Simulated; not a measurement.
# Monolayer MoSO (1H type, a generated structure): what a tunnelling microscope would see

The task: relax monolayer MoSO (1H type, a generated structure) and compute the vacuum tail of its states by energy, as an STM tip samples it.

Program: an electronic-structure code. Level of theory: DFT PBE+D3(BJ), scalar-relativistic, plane waves, PAW. These are calculated values, not measurements.

## Step 1: The system as given

Symmetry: P3m1, No. 156, trigonal system. Conventional cell: a = 3.083 Å, b = 3.083 Å, c = 19.895 Å, α = 90.00°, β = 90.00°, γ = 120.00°. Around Mo (site symmetry 3m) lie 3 O at 2.29 Å and 3 S at 2.29 Å. Around O (site symmetry 3m) lie 3 Mo at 2.29 Å. S (site symmetry 3m) has 3 Mo at 2.29 Å as nearest neighbours.

As a file:

```cif
data_structure
_symmetry_space_group_name_H-M 'P 1'
_symmetry_Int_Tables_number 1
_cell_length_a 3.0832
_cell_length_b 3.0832
_cell_length_c 19.8946
_cell_angle_alpha 90.000
_cell_angle_beta 90.000
_cell_angle_gamma 120.000
_cell_volume 163.79
loop_
_atom_site_label
_atom_site_type_symbol
_atom_site_fract_x
_atom_site_fract_y
_atom_site_fract_z
_atom_site_occupancy
Mo1 Mo 0.00000 0.00000 0.50000 1
O1 O 0.33333 0.66667 0.57275 1
S1 S 0.33333 0.66667 0.42725 1
```

Free-standing sheet.

## Step 2: Relaxing the sheet and its cell in the plane

input.yaml

```yaml
crystal:
  lattice:
    - [3.08323424, 0.0, 0.0]
    - [-1.54161712, 2.67015918, 0.0]
    - [0.0, 0.0, 19.8946072856]
  atoms:
    - { symbol: Mo, position: [0.0, 0.0, 0.5], spin: 1.0 }
    - { symbol: O, position: [0.33333333, 0.66666667, 0.5727485404] }
    - { symbol: S, position: [0.33333333, 0.66666667, 0.4272514596] }
basis:
  ecutwfc: 420
  fft_grid_basis: typed
kpoints:
  mp_grid: { grid: [12, 12, 1] }
hamiltonian:
  xc: pbe
  dispersion: d3bj
scf:
  occupations: { method: gaussian, width: 0.05 }
output:
  forces: true
  eigenvalues: true
  populations: true
  stress: true
efield:
  axis: 3
  dipole_correction: true
  ramp_width: 0.04
magnetization:
  spin_polarized: true
relax:
  adjacent_minimum: "off"
  f_tol: 0.02
  max_steps: 60
  cell: { fix: [c, alpha, beta], stress_tol: 0.05 }
```

Launch:

```
> dft run input.yaml --threads 4 --pin off --max-ram 5898MiB --backend cpu --events-out ev --progress --plain --runs-dir out
```

Standard output (excerpt; [...] marks lines left out):

```text
Warning: RAYON_NUM_THREADS=4 ignored (pool sized by the plan → 4); use --threads N
[...]
Pseudopotentials: kind: paw
Pseudopotential: Mo, paw, valence charge 14, recommended cutoff 420 eV (normal), Mo.paw
Pseudopotential: O, paw, valence charge 6, recommended cutoff 420 eV (normal), O.paw
Pseudopotential: S, paw, valence charge 6, recommended cutoff 420 eV (normal), S.paw
Functional definition: PBE
[...]
Crystal: 3 atoms, lattice volume = 163.787 Å³
Basis set: ecut = 420 eV, 3175 PW (Γ), exchange–correlation on 48×48×270 points (8 copies of the dense FFT grid, shifted against one another)
Bands: 18, of which v1, the nominal top of the filled ones, is band 13 counted from 1 (12 counted from 0)
Symmetry: 6 space group operations
k-points: 19 of 144 (time reversal used)
[...]
Starting moments: Σ|m| = 1 μB on 1 of 3 sites
[...]
SCF iter   1: F=—  HF=-6428.705443 eV  |F-HF|=—  |Δ(HF+E_count)|=         —  Δρ=4.03e-2 (↑4.03e-2 ↓3.47e-2)  dr2=1.38e1  dr2_m=1.30e-1  M=0.072 μB ∫|m|=0.423 μB  β_m=0.32  ethr=3.10e-3  p=0.000 e·Å  D=2.46e-7 V/Å  ΔV_dip=-0.00 eV  dr2_dipole=6.60e-1  V_vac-E_F(+/−)=6.46/6.46 eV  ⟨swp⟩=9.7 [...]
spin=Collinear: LDOS preconditioning applied to the charge; magnetization (m = ρ↑ − ρ↓) channel mixes plain (no charge-response kernel on spin).
[...]
WARN: the starting moments were not kept: the SCF closed with an absolute magnetisation of 4.1e-6 μB, where they sum to 1 μB in size (1 site). That is at most 0.1 of that sum. Measured as dr2_m measures the in/out step, that magnetisation stands 2.3e-12 eV from none, at or under the [...]
Work function:   Φ+ = 6.1385 eV   Φ− = 4.3366 eV
Levels:          The Fermi level and band energies are counted from a zero that moves with the ramp; work functions are not
[...]
--- Forces (eV/Å), atoms counted from 1 ---
  atom   1  Mo     0.00000000    -0.00000000     0.00162939
  atom   2  O      0.00000000    -0.00000000    -0.00104894
  atom   3  S      0.00000000    -0.00000000    -0.00058097
[...]
--- Stress (GPa, compression-positive) ---
       -0.049908       0.000000       0.000000
        0.000000      -0.049908       0.000000
        0.000000       0.000000      -0.004506
  P = ⅓ Tr σ = -0.0348 GPa (-0.348 kbar)
--- Band table (eV; the first three rows and the last of 38) ---
  k-point 0 ↑: bands = ["-62.7845", "-36.9609", "-36.5388", "-36.5388", "-19.8175", "-15.7539", "-7.6761", "-5.8337", "-5.8337", "-4.2043", "-3.0829", "-3.0829", "-0.9423", "1.1665", "1.1665", "1.7861", "1.7861", "3.4514"]
[...]
--- Relaxed structure (6 steps of the walk, 6 accepted, 1 SCFs on fresh bases) ---
  F+E_penalty+E_count = -6427.67107933 eV   max|allowed force component| = 1.630e-3 eV/Å   (the final SCF, on the basis selected at the relaxed cell)
  cell:  # Å, volume = 153.2347 Å³
    - [2.9822604390799663, 2.3153289972394977e-33, 2.7458830624812115e-129]
    - [-1.4911302195399831, 2.5827133009445853, 4.422000079398707e-129]
    - [1.7717844608616943e-128, 4.3176484945444705e-128, 19.8946072856]
  atoms:
    - { symbol: Mo, position: [-3.7007434016308455e-17, -2.4671622953265834e-17, 0.5080075450638193] }
    - { symbol: O, position: [0.33333333333333337, 0.6666666666666666, 0.5659449213239715] }
    - { symbol: S, position: [0.33333333333333337, 0.6666666666666666, 0.42604753361220915] }
--- Löwdin populations: 3 sites ---
  site symbol       q [e]    m [muB]
     0     Mo     13.2451    -0.0000
     1      O      6.5443     0.0000
     2      S      6.0191     0.0000
  spilling = 0.007366 (of n_electrons = 26.000000)
```

Wall time 22 s (4 threads of Intel Xeon Platinum 8488C (Sapphire Rapids), shared host); peak memory 0.58 GiB.

Relaxation path:

```csv
step,energy from step 1 (eV/cell),largest force component (eV/Å)
1,0.0000,6.9909
2,-0.9973,1.1297
3,-1.0715,0.5984
4,-1.0912,0.0625
5,-1.0916,0.0348
6,-1.0916,0.0011
7,-1.0881,0.0016
```

Step 1 is the start. Step 7 repeats the geometry before it on a plane-wave basis chosen anew for that cell, so its energy need not be comparable with the rows above.

|  | before | after | change |
| --- | --- | --- | --- |
| a (Å) | 3.083 | 2.982 | -3.3 % |
| b (Å) | 3.083 | 2.982 | -3.3 % |
| γ (°) | 120.00 | 120.00 | +0.0 % |
| thickness between outer atoms (Å) | 2.895 | 2.783 | -3.8 % |

A dipole layer in the vacuum cancels the field that periodic copies would set up if the slab's two faces differ.

Read from this run: gap on the mesh 1.19 eV; dipole along +c -0.077 e·Å per cell.

## Step 3: The cell for the images

Clean surface before relaxation. Its planes from the bottom up:

```csv
plane,atoms per cell,height over the lowest (Å)
1,S,0.00
2,Mo,1.63
3,O,2.78
```

## Step 4: Relaxing the atoms

input.yaml

```yaml
crystal:
  lattice:
    - [2.9822604391, 0.0, 0.0]
    - [-1.4911302195, 2.5827133009, 0.0]
    - [0.0, 0.0, 19.7832035888]
  atoms:
    - { symbol: Mo, position: [0.0, 0.0, 0.512078956] }
    - { symbol: O, position: [0.3333333333, 0.6666666667, 0.5703425908] }
    - { symbol: S, position: [0.3333333333, 0.6666666667, 0.4296574092] }
basis:
  ecutwfc: 420
  fft_grid_basis: typed
kpoints:
  mp_grid: { grid: [12, 12, 1] }
hamiltonian:
  xc: pbe
  dispersion: d3bj
scf:
  occupations: { method: gaussian, width: 0.05 }
output:
  forces: true
  eigenvalues: true
efield:
  axis: 3
  dipole_correction: true
  ramp_width: 0.04
relax:
  adjacent_minimum: "off"
  f_tol: 0.04
  max_steps: 40
```

Launch:

```
> dft run input.yaml --threads 4 --pin off --max-ram 5898MiB --backend cpu --events-out ev --progress --plain --runs-dir out
```

Standard output:

```text
Warning: RAYON_NUM_THREADS=4 ignored (pool sized by the plan → 4); use --threads N
Engine: dft, x86_64-unknown-linux-gnu
[... 5 set-up lines as earlier in the session ...]
  parameter kappa = 0.804
  parameter beta = 0.06672455060314922
  exchange = pbe_x(kappa = kappa, mu = beta*pi^2/3)
  correlation = pbe_c(beta = beta)
Crystal: 3 atoms, lattice volume = 152.377 Å³
Basis set: ecut = 420 eV, 2923 PW (Γ), exchange–correlation on 40×40×270 points (8 copies of the dense FFT grid, shifted against one another)
Bands: 17, of which v1, the nominal top of the filled ones, is band 13 counted from 1 (12 counted from 0)
[... 1 set-up line as earlier in the session ...]
Space group: P3m1 (ITA 156), of the structure as read, at distance tolerance 5.3e-5 Å
k-points: 19 of 144 (time reversal used)
Non-local potential: Mo, projectors of the file, l = 0: 3, l = 1: 2, l = 2: 2, l = 3: 1
Non-local potential: O, projectors of the file, l = 0: 2, l = 1: 2, l = 2: 1
Non-local potential: S, projectors of the file, l = 0: 2, l = 1: 2, l = 2: 2
PAW form: soft (Blöchl's): semilocal exchange-correlation on the pseudo side does not see the compensation charge
PAW one-centre angular grid: Mo, 590 points (default); XC on 64 Gauss nodes
PAW one-centre angular grid: O, 110 points (default); XC on 64 Gauss nodes
PAW one-centre angular grid: S, 110 points (default); XC on 64 Gauss nodes
Initial density: superposition of atomic densities (neutral atoms: chi_scale 0, normalization atom), corrected by the library's trained network
Initial wavefunctions: pseudopotential atomic-orbital guess
Functional: x = pbe(κ = 0.804, μ = 0.2195149727645171), c = pbe(β = 0.06672455060314922)
SCF iter   1: F=—  HF=-6427.674304 eV  |F-HF|=—  |Δ(HF+E_count)|=         —  Δρ=6.02e-3  dr2=5.97e-2  ethr=1.77e-3  p=-0.052 e·Å  D=-6.18e-2 V/Å  ΔV_dip=1.22 eV  dr2_dipole=6.35e-4  V_vac-E_F(+/−)=6.12/4.90 eV  ⟨swp⟩=10.5  Hψ=2526  notcnv=0
efield: sawtooth ramp at fractional position 0.9800 (placed from the atoms, in the widest stretch of the axis that holds none; the zero of the levels goes with the place), width 0.0400; the density the first Hamiltonian is built on has a dipole p = -0.052 e·Å; the dipole correction subtracts the counter field D = -6.18e-2 V/Å, which shifts the + side's vacuum level by +1.22 eV against the − side's; the planar-averaged density in the ramp window peaks in size at 1.3e-5 e/Å³
preconditioner: auto → none  [insulator: Δε(μ)=1.163 eV  Ē_g=9.298 eV  σ=0.050 eV  W_gap=1.00  n_scr=12 (ndim 8)  ℏωp=12.8 eV  f_vac=0.699  D(μ)=0.00/eV (n_scr^D=0)  ε∞_Penn≈2.9]
SCF iter   2: F=—  HF=-6427.706434 eV  |F-HF|=—  |Δ(HF+E_count)|=   3.21e-2  Δρ=8.06e-3  dr2=3.00e-1  ethr=2.30e-4  p=-0.036 e·Å  D=-4.24e-2 V/Å  ΔV_dip=0.84 eV  dr2_dipole=5.80e-2  V_vac-E_F(+/−)=5.71/4.87 eV  ⟨swp⟩=4.5  Hψ=996  notcnv=0  recentre
SCF iter   3: F=—  HF=-6427.672141 eV  |F-HF|=—  |Δ(HF+E_count)|=   3.43e-2  Δρ=4.33e-3  dr2=4.92e-2  ethr=2.30e-4  p=-0.066 e·Å  D=-7.88e-2 V/Å  ΔV_dip=1.56 eV  dr2_dipole=4.40e-3  V_vac-E_F(+/−)=6.13/4.57 eV  ⟨swp⟩=3.3  Hψ=674  notcnv=0
SCF iter   4: F=—  HF=-6427.669733 eV  |F-HF|=—  |Δ(HF+E_count)|=   2.41e-3  Δρ=2.05e-3  dr2=5.12e-3  ethr=1.89e-4  p=-0.065 e·Å  D=-7.66e-2 V/Å  ΔV_dip=1.52 eV  dr2_dipole=7.82e-4  V_vac-E_F(+/−)=6.09/4.58 eV  ⟨swp⟩=2.1  Hψ=553  notcnv=0
SCF iter   5: F=—  HF=-6427.670712 eV  |F-HF|=—  |Δ(HF+E_count)|=   9.79e-4  Δρ=8.40e-4  dr2=4.24e-4  ethr=1.97e-5  p=-0.074 e·Å  D=-8.78e-2 V/Å  ΔV_dip=1.74 eV  dr2_dipole=5.00e-6  V_vac-E_F(+/−)=6.13/4.39 eV  ⟨swp⟩=2.4  Hψ=489  notcnv=0
SCF iter   6: F=—  HF=-6427.671031 eV  |F-HF|=—  |Δ(HF+E_count)|=   3.19e-4  Δρ=2.02e-4  dr2=2.63e-5  ethr=1.63e-6  p=-0.076 e·Å  D=-9.08e-2 V/Å  ΔV_dip=1.80 eV  dr2_dipole=3.87e-7  V_vac-E_F(+/−)=6.14/4.35 eV  ⟨swp⟩=2.6  Hψ=600  notcnv=0
SCF iter   7: F=-6427.671062 eV  HF=-6427.671062 eV  |F-HF|=1.16e-8  |Δ(HF+E_count)|=   3.10e-5  Δρ=4.18e-5  dr2=2.11e-6  ethr=1.01e-7  p=-0.077 e·Å  D=-9.11e-2 V/Å  ΔV_dip=1.80 eV  dr2_dipole=2.25e-8  V_vac-E_F(+/−)=6.14/4.34 eV  ⟨swp⟩=9.5  Hψ=1816  notcnv=0
SCF 1 converged in 7 iterations: F = -6427.671062 eV  dr2 = 2.11e-6
relax step   1: F+E_penalty+E_count = -6427.67106212 eV  Δ(F+E_penalty+E_count) = +0.000e0 eV  max|allowed force component| = 1.345e-3 eV/Å  Δτ_max = 0.0000 Å  (7 SCF iters, dr2 threshold 4.00e-5 eV, accepted)
Initial density: handed on by an earlier stage of this run
Initial wavefunctions: those handed on with the density
iter 1 solved again at ethr=8.14e-9 eV; its pass at ethr=3.10e-3 eV (dr2=2.12e-6 eV) is discarded
SCF iter   1: F=—  HF=-6427.671049 eV  |F-HF|=—  |Δ(HF+E_count)|=         —  Δρ=4.18e-5  dr2=2.12e-6  ethr=8.14e-9  p=-0.077 e·Å  D=-9.11e-2 V/Å  ΔV_dip=1.80 eV  dr2_dipole=2.25e-8  V_vac-E_F(+/−)=6.14/4.34 eV  ⟨swp⟩=1.0  Hψ=1102  notcnv=0
efield: sawtooth ramp at fractional position 0.9800 (handed on by an earlier solve), width 0.0400; the density the first Hamiltonian is built on has a dipole p = -0.077 e·Å; the dipole correction subtracts the counter field D = -9.11e-2 V/Å, which shifts the + side's vacuum level by +1.80 eV against the − side's; the planar-averaged density in the ramp window peaks in size at 2.4e-6 e/Å³
preconditioner: auto → none  [insulator: Δε(μ)=1.191 eV  Ē_g=9.327 eV  σ=0.050 eV  W_gap=1.00  n_scr=12 (ndim 8)  ℏωp=12.8 eV  f_vac=0.698  D(μ)=0.00/eV (n_scr^D=0)  ε∞_Penn≈2.9]
SCF iter   2: F=—  HF=-6427.671064 eV  |F-HF|=—  |Δ(HF+E_count)|=   1.48e-5  Δρ=4.13e-5  dr2=7.22e-6  ethr=8.14e-9  p=-0.077 e·Å  D=-9.13e-2 V/Å  ΔV_dip=1.81 eV  dr2_dipole=1.30e-6  V_vac-E_F(+/−)=6.14/4.34 eV  ⟨swp⟩=2.7  Hψ=648  notcnv=0
SCF iter   3: F=—  HF=-6427.671064 eV  |F-HF|=—  |Δ(HF+E_count)|=   1.86e-7  Δρ=3.45e-5  dr2=8.46e-6  ethr=8.14e-9  p=-0.077 e·Å  D=-9.09e-2 V/Å  ΔV_dip=1.80 eV  dr2_dipole=1.70e-6  V_vac-E_F(+/−)=6.14/4.34 eV  ⟨swp⟩=3.0  Hψ=584  notcnv=0
SCF iter   4: F=—  HF=-6427.671063 eV  |F-HF|=—  |Δ(HF+E_count)|=   6.48e-7  Δρ=2.03e-5  dr2=9.60e-7  ethr=8.14e-9  p=-0.077 e·Å  D=-9.10e-2 V/Å  ΔV_dip=1.80 eV  dr2_dipole=7.53e-8  V_vac-E_F(+/−)=6.14/4.34 eV  ⟨swp⟩=2.0  Hψ=384  notcnv=0
SCF iter   5: F=-6427.671063 eV  HF=-6427.671063 eV  |F-HF|=1.15e-8  |Δ(HF+E_count)|=   4.45e-8  Δρ=6.92e-6  dr2=5.50e-8  ethr=3.85e-10  p=-0.077 e·Å  D=-9.11e-2 V/Å  ΔV_dip=1.80 eV  dr2_dipole=6.77e-9  V_vac-E_F(+/−)=6.14/4.34 eV  ⟨swp⟩=5.3  Hψ=1547  notcnv=0
SCF 2 converged in 5 iterations: F = -6427.671063 eV  dr2 = 5.50e-8
relax step   2: F+E_penalty+E_count = -6427.67106306 eV  Δ(F+E_penalty+E_count) = -9.389e-7 eV  max|allowed force component| = 1.652e-3 eV/Å  Δτ_max = 0.0000 Å  (5 SCF iters, accepted)
SCF converged after 5 iterations
Free energy (F): -6427.671063 eV
Harris-Foulkes:  -6427.671063 eV  (|F-HF|=1.15e-8)
Internal energy: -6427.671063 eV  (E = F + TS)
E sigma→0 (E₀):  -6427.671063 eV
Fermi energy:    -0.313047 eV
Dipole field:    D = -0.091200 V/Å  (p = -0.076798 e·Å, saw-weighted, corrected)
Work function:   Φ+ = 6.1398 eV   Φ− = 4.3356 eV
Levels:          The Fermi level and band energies are counted from a zero that moves with the ramp; work functions are not
--- Per-component energies (eV) ---
  E_band       = -482.588695
  E_kinetic    = 723.014693
  E_local      = -18719.854055  (includes V_loc(G=0)·N_el)
  E_nonlocal   = 217.839026
  E_hartree    = 8945.161447
  E_xc         = -354.778906
  E_vxc        = -411.150961  (∫ρ·V_xc dr)
  E_paw        = -3958.504139  (= ΣΔE_a)
  E_vpaw       = -183.072195  (= ΣTr[D̂ρ^β])
  E_aug_tail   = 0.002468  (compensation charges beyond the density's cutoff)
  E_efield     = 0.003502  (sawtooth field / dipole correction)
  E_vefield    = 0.312108  (∫n·V_field dr)
  E_ewald      = 6720.165937
  E_disp       = -0.721037  (pairwise vdW)
  E_smearing   = -0.000000  (= −TS)
  E_closure    = 0.000000  (closes the sum)
  Σ components = -6427.671063   (vs F -6427.671063, Δ=0.00e0)
--- Forces (eV/Å), atoms counted from 1 ---
  atom   1  Mo    -0.00000000     0.00000000     0.00165681
  atom   2  O     -0.00000000     0.00000000    -0.00106602
  atom   3  S     -0.00000000     0.00000000    -0.00057552
  max |Σ_I F_I| component: 1.53e-5 eV/Å
--- Band table (eV; the first three rows and the last of 19) ---
  k-point 0: bands = ["-62.7497", "-36.9261", "-36.5040", "-36.5040", "-19.7828", "-15.7191", "-7.6414", "-5.7991", "-5.7991", "-4.1696", "-3.0481", "-3.0481", "-0.9076", "1.2012", "1.2012", "1.8209", "1.8209"]
  k-point 1: bands = ["-62.7440", "-36.9158", "-36.5546", "-36.5148", "-19.7426", "-15.6396", "-7.5222", "-5.9547", "-5.7313", "-4.1991", "-3.1995", "-3.1533", "-1.0295", "1.1456", "1.2443", "1.5828", "1.8811"]
  k-point 2: bands = ["-62.7282", "-36.8879", "-36.6907", "-36.5441", "-19.6419", "-15.4018", "-7.2555", "-6.2275", "-5.5876", "-4.5304", "-3.4228", "-3.3421", "-1.4448", "0.9411", "1.1993", "1.4758", "2.1814"]
  k-point 18: bands = ["-62.6522", "-37.0601", "-36.9489", "-36.7478", "-19.3031", "-13.6102", "-7.7206", "-6.4697", "-5.8739", "-5.6411", "-4.6936", "-3.9354", "-1.9068", "0.2830", "1.9125", "2.4814", "3.1977"]
--- Relaxed structure (2 steps of the walk, 2 accepted, 0 SCFs on fresh bases) ---
  F+E_penalty+E_count = -6427.67106306 eV   max|allowed force component| = 1.652e-3 eV/Å
  atoms:
    - { symbol: Mo, position: [-3.0814879110195774e-33, -3.700743415524894e-17, 0.5120789560000001] }
    - { symbol: O, position: [0.3333333333333334, 0.6666666666666667, 0.5703425908000002] }
    - { symbol: S, position: [0.3333333333333334, 0.6666666666666667, 0.42965740920000006] }
```

Run time: 2.1 s. Hardware: 4 threads of Intel Xeon Platinum 8488C (Sapphire Rapids), shared host; peak memory 0.49 GiB.

The steps of the relaxation:

```
step  energy from step 1 (eV/cell)  largest force component (eV/Å)
   1                        0.0000                          0.0013
   2                        0.0000                          0.0017
```

Step 1 is the start.

This gives gap on the mesh 1.19 eV; dipole along +c -0.077 e·Å per cell.

(Continued in part 2 of 2.)
